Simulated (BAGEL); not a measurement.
**RI-MP2/6-31G(d) (density fitting with qzvpp-jkfit, spherical functions) run of C3H3BF+ (SMILES Bc1c[c+]1F)**

Aim: the energy change on altering one bond length of C3H3BF+ at RI-MP2/6-31G* (density fitting with qzvpp-jkfit, spherical functions), from 2 runs. 

The results are computed with BAGEL 1.2.2.

4 further runs of the same task are left out: 4 that didn't finish.

**1. The molecule**

C3H3BF+: 8 atoms, total charge +1, spin state singlet. As SMILES, `Bc1c[c+]1F`. Geometry: relaxed at GFN2-xTB.

Bond lengths: B1–C2 1.482 Å, C2–C3 1.419 Å, C2–C4 1.416 Å, C3–C4 1.346 Å, C4–F5 1.262 Å, B1–H6 1.166 Å, B1–H7 1.166 Å, C3–H8 1.071 Å. Some angles: B1–C2–C3 153.2°, B1–C2–C4 150.1°, C3–C2–C4 56.7°, C2–C3–C4 61.5°, C2–C4–C3 61.7°, C2–C4–F5 146.0°, C3–C4–F5 152.3°, C2–B1–H6 120.0°, C2–B1–H7 120.3°, C2–C3–H8 146.4°.

**2. The energy at RI-MP2/6-31G(d) (density fitting with qzvpp-jkfit, spherical functions)**

File input.json:

```json
{ "bagel": [

{
  "title": "molecule",
  "basis": "6-31gs.json",
  "df_basis": "qzvpp-jkfit",
  "angstrom": true,
  "geometry": [
    { "atom": "B", "xyz": [    0.004250,    1.482660,    0.413830 ] },
    { "atom": "C", "xyz": [   -0.011210,    0.044930,    0.054350 ] },
    { "atom": "C", "xyz": [   -0.185550,   -1.331940,    0.348170 ] },
    { "atom": "C", "xyz": [    0.155610,   -0.981870,   -0.906170 ] },
    { "atom": "F", "xyz": [    0.437240,   -1.256610,   -2.105050 ] },
    { "atom": "H", "xyz": [    0.989310,    1.979300,    0.791070 ] },
    { "atom": "H", "xyz": [   -0.963150,    2.124930,    0.309800 ] },
    { "atom": "H", "xyz": [   -0.426500,   -2.061420,    1.093990 ] }
  ]
},
{
  "title": "hf",
  "charge": 1
},
{
  "title": "mp2",
  "charge": 1,
  "ncore": 5
}

]}
```

The basis set 6-31G* is read from a file made from the Basis Set Exchange's data (not shown).

Command:

```sh
$ BAGEL_NUM_THREADS=1 BAGEL input.json > input.out
```

Log:

```text
* using 1 threads per process

  ===============================================================
  ===============================================================

  *** Geometry ***

  { "atom" : "B", "xyz" : [      0.008031,      2.801821,      0.782025 ] },
  { "atom" : "C", "xyz" : [     -0.021184,      0.084905,      0.102707 ] },
  { "atom" : "C", "xyz" : [     -0.350639,     -2.517002,      0.657946 ] },
  { "atom" : "C", "xyz" : [      0.294060,     -1.855465,     -1.712413 ] },
  { "atom" : "F", "xyz" : [      0.826264,     -2.374649,     -3.977968 ] },
  { "atom" : "H", "xyz" : [      1.869525,      3.740335,      1.494906 ] },
  { "atom" : "H", "xyz" : [     -1.820090,      4.015536,      0.585437 ] },
  { "atom" : "H", "xyz" : [     -0.805968,     -3.895519,      2.067341 ] },

  Number of auxiliary basis functions:      431

  Since a DF basis is specified, we compute 2- and 3-index integrals:
    o Being stored without compression. Storage requirement is 0.020 GB

  Number of basis functions:       76
  Number of electrons      :       35

    * METHOD: MOLECULE                             0.19

  *** RHF ***

  === Nuclear Repulsion ===
   135.8441607919

      * DIIS with orbital gradients will be used.

  === RHF iteration (6-31gs.json) ===
      0       -238.96468749          0.01735150           0.07
      1       -239.06606233          0.00938938           0.07
      2       -239.09437055          0.00216990           0.05
      3       -239.09685195          0.00028351           0.05
      4       -239.09691218          0.00012856           0.05
      5       -239.09692069          0.00003688           0.05
      6       -239.09692192          0.00001152           0.05
      7       -239.09692202          0.00000384           0.05
      8       -239.09692203          0.00000111           0.05
      9       -239.09692204          0.00000039           0.06
     10       -239.09692204          0.00000019           0.05
     11       -239.09692204          0.00000006           0.05
     12       -239.09692204          0.00000003           0.05
     13       -239.09692204          0.00000001           0.05
    * SCF iteration converged.

    * Permanent dipole moment:
           (    0.298145,     0.059403,    -1.165868) a.u.

    * METHOD: HF                                   0.91

  *** RHF ***

  === Nuclear Repulsion ===
   135.8441607919

      * DIIS with orbital gradients will be used.

  === RHF iteration (6-31gs.json) ===
      0       -239.09692204          0.00000001           0.06
    * SCF iteration converged.

    * Permanent dipole moment:
           (    0.298145,     0.059403,    -1.165869) a.u.

  === DF-MP2 calculation ===

    * freezing 5 orbitals
    * 3-index integral transformation done
    * assembly done

      MP2 correlation energy:   -0.5806457533      0.04

      MP2 total energy:       -239.6775677893

    * METHOD: MP2                                  0.17

  ===============================================================
```

Wall time 1.8 s (1 thread of Intel Xeon Platinum 8488C (Sapphire Rapids), shared host); peak memory 0.093 GiB.

**3. The distorted shape, same level**

File mp2.json:

```json
{ "bagel": [

{
  "title": "molecule",
  "basis": "6-31gs.json",
  "df_basis": "qzvpp-jkfit",
  "angstrom": "true",
  "geometry": [
    { "atom": "B", "xyz": [    0.487976,    1.161508,    0.465848 ] },
    { "atom": "C", "xyz": [    0.472516,   -0.276222,    0.106368 ] },
    { "atom": "C", "xyz": [    0.298176,   -1.653092,    0.400188 ] },
    { "atom": "C", "xyz": [    0.639336,   -1.303022,   -0.854152 ] },
    { "atom": "F", "xyz": [    0.920966,   -1.577762,   -2.053032 ] },
    { "atom": "H", "xyz": [    1.473036,    1.658148,    0.843088 ] },
    { "atom": "H", "xyz": [   -0.963150,    2.124930,    0.309800 ] },
    { "atom": "H", "xyz": [    0.057226,   -2.382572,    1.146008 ] }
  ]
},
{
  "title": "hf",
  "charge": 1
},
{
  "title": "mp2",
  "charge": 1,
  "ncore": 5
}

]}
```

The basis set 6-31G* is read from a file made from the Basis Set Exchange's data (not shown).

Command:

```sh
$ BAGEL_NUM_THREADS=1 BAGEL mp2.json > mp2.out
```

Log:

```text
* using 1 threads per process

  ===============================================================
  ===============================================================

  *** Geometry ***

  { "atom" : "B", "xyz" : [      0.922141,      2.194932,      0.880325 ] },
  { "atom" : "C", "xyz" : [      0.892926,     -0.521984,      0.201006 ] },
  { "atom" : "C", "xyz" : [      0.563471,     -3.123891,      0.756246 ] },
  { "atom" : "C", "xyz" : [      1.208170,     -2.462355,     -1.614113 ] },
  { "atom" : "F", "xyz" : [      1.740374,     -2.981538,     -3.879668 ] },
  { "atom" : "H", "xyz" : [      2.783635,      3.133446,      1.593205 ] },
  { "atom" : "H", "xyz" : [     -1.820090,      4.015536,      0.585437 ] },
  { "atom" : "H", "xyz" : [      0.108141,     -4.502409,      2.165641 ] },

  Number of auxiliary basis functions:      431

  Since a DF basis is specified, we compute 2- and 3-index integrals:
    o Being stored without compression. Storage requirement is 0.020 GB

  Number of basis functions:       76
  Number of electrons      :       35

    * METHOD: MOLECULE                             0.25

  *** RHF ***

  === Nuclear Repulsion ===
   134.4865750909

      * DIIS with orbital gradients will be used.

  === RHF iteration (6-31gs.json) ===
      0       -238.88884237          0.01712531           0.06
      1       -238.99184578          0.00928113           0.05
      2       -239.02000341          0.00222781           0.05
      3       -239.02271258          0.00029571           0.04
      4       -239.02278247          0.00012861           0.05
      5       -239.02279160          0.00004089           0.04
      6       -239.02279305          0.00001243           0.05
      7       -239.02279319          0.00000375           0.04
      8       -239.02279320          0.00000130           0.05
      9       -239.02279321          0.00000052           0.04
     10       -239.02279321          0.00000022           0.07
     11       -239.02279321          0.00000009           0.08
     12       -239.02279321          0.00000004           0.07
     13       -239.02279321          0.00000001           0.06
     14       -239.02279321          0.00000001           0.05
    * SCF iteration converged.

    * Permanent dipole moment:
           (    0.213978,     0.079270,    -1.181484) a.u.

    * METHOD: HF                                   0.98

  *** RHF ***

  === Nuclear Repulsion ===
   134.4865750909

      * DIIS with orbital gradients will be used.

  === RHF iteration (6-31gs.json) ===
      0       -239.02279321          0.00000000           0.06
    * SCF iteration converged.

    * Permanent dipole moment:
           (    0.213978,     0.079270,    -1.181484) a.u.

  === DF-MP2 calculation ===

    * freezing 5 orbitals
    * 3-index integral transformation done
    * assembly done

      MP2 correlation energy:   -0.5871070832      0.05

      MP2 total energy:       -239.6099002887

    * METHOD: MP2                                  0.19

  ===============================================================
```

Wall time 2 s (1 thread of Intel Xeon Platinum 8488C (Sapphire Rapids), shared host); peak memory 0.089 GiB.

**4. Results**

At RI-MP2/6-31G* (density fitting with qzvpp-jkfit, spherical functions), 5 core orbitals frozen:

```
                                                         quantity          value
                                        first shape: total energy  -239.67757 Eh
         first shape: correlation energy (5 core orbitals frozen)     -580.6 mEh
                                    distorted shape: total energy  -239.60990 Eh
     distorted shape: correlation energy (5 core orbitals frozen)     -587.1 mEh
energy change with the B1–H7 bond stretched from 1.166 to 1.749 Å       1.841 eV
```

What this shows: With the B1–H7 bond stretched from 1.166 to 1.749 Å the energy rises by 1.84 eV (178 kJ/mol). The first shape isn't relaxed at this level, so the change isn't measured from a minimum.
